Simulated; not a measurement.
# H7C6N in a box: relaxing the atoms and single point

Method: DFT PBE, scalar-relativistic, plane waves, PAW, and further levels as typed in the inputs.

**1. The starting structure**

The structure is monoclinic, space group Pm (No. 6). The conventional cell has a = 12.000 Å, b = 13.000 Å, c = 15.000 Å, α = 90.00°, β = 90.00°, γ = 90.00°. Around C (site symmetry m) lie 2 C at 1.40 Å and 1 N at 1.40 Å. Around C (site symmetry 1) lie 1 H at 1.09 Å. Around C (site symmetry m) lie 1 H at 1.09 Å. H (site symmetry 1) has 1 N at 1.01 Å as nearest neighbours. Around H (site symmetry 1) lie 1 C at 1.09 Å.

Coordinates:

```
N C H
1.0
    15.00000    0.00000    0.00000
     0.00000   13.00000    0.00000
     0.00000    0.00000   12.00000
N C H
1 6 7
Direct
  0.33887 0.50000 0.48579
  0.43156 0.50000 0.49962
  0.47908 0.59243 0.49728
  0.57219 0.59266 0.50122
  0.61875 0.50000 0.50399
  0.57219 0.40734 0.50122
  0.47908 0.40757 0.49728
  0.30884 0.43515 0.51421
  0.30884 0.56485 0.51421
  0.44388 0.66533 0.49239
  0.60820 0.66518 0.50090
  0.69116 0.50000 0.50654
  0.60820 0.33482 0.50090
  0.44388 0.33467 0.49239
```

**2. Relaxing the atoms: H7C6N in a box, no spin**

Input file input.yaml:

```yaml
crystal:
  lattice:
    - [15.0, 0.0, 0.0]
    - [0.0, 13.0, 0.0]
    - [0.0, 0.0, 12.0]
  atoms:
    - { symbol: "N", position: [0.3388699861, 0.5000000074, 0.4857901105] }
    - { symbol: C, position: [0.4315630235, 0.4999999999, 0.4996180892] }
    - { symbol: C, position: [0.4790794933, 0.5924267782, 0.497276475] }
    - { symbol: C, position: [0.5721875316, 0.5926581071, 0.5012234237] }
    - { symbol: C, position: [0.6187537327, 0.5000000039, 0.5039900134] }
    - { symbol: C, position: [0.5721875373, 0.407341906, 0.501223429] }
    - { symbol: C, position: [0.479079496, 0.4075732272, 0.497276469] }
    - { symbol: H, position: [0.3088352464, 0.4351455653, 0.5142098079] }
    - { symbol: H, position: [0.308835261, 0.5648544397, 0.5142098895] }
    - { symbol: H, position: [0.4438799733, 0.6653316813, 0.492391527] }
    - { symbol: H, position: [0.608202325, 0.6651775574, 0.5008970551] }
    - { symbol: H, position: [0.6911647536, 0.5000000045, 0.5065416549] }
    - { symbol: H, position: [0.6082023239, 0.3348224541, 0.5008970764] }
    - { symbol: H, position: [0.4438799849, 0.3346683187, 0.4923915381] }
  symmetry: { tolerance: 0.001 }
scf:
  occupations: { method: fixed }
output:
  forces: true
  stress: false
hamiltonian:
  xc: pbe
kpoints:
  mp_grid: { grid: [1, 1, 1] }
relax:
  f_tol: 0.005
```

Command:

```
> dft run input.yaml --threads 8 --pin off --max-ram 16384MiB --backend cpu --events-out ev --progress --plain --runs-dir out
```

Q: Estimate wall time and peak memory on 8 threads of Arm Neoverse V1, shared host.

About 9.1 s, with a peak of 1.2 GiB.
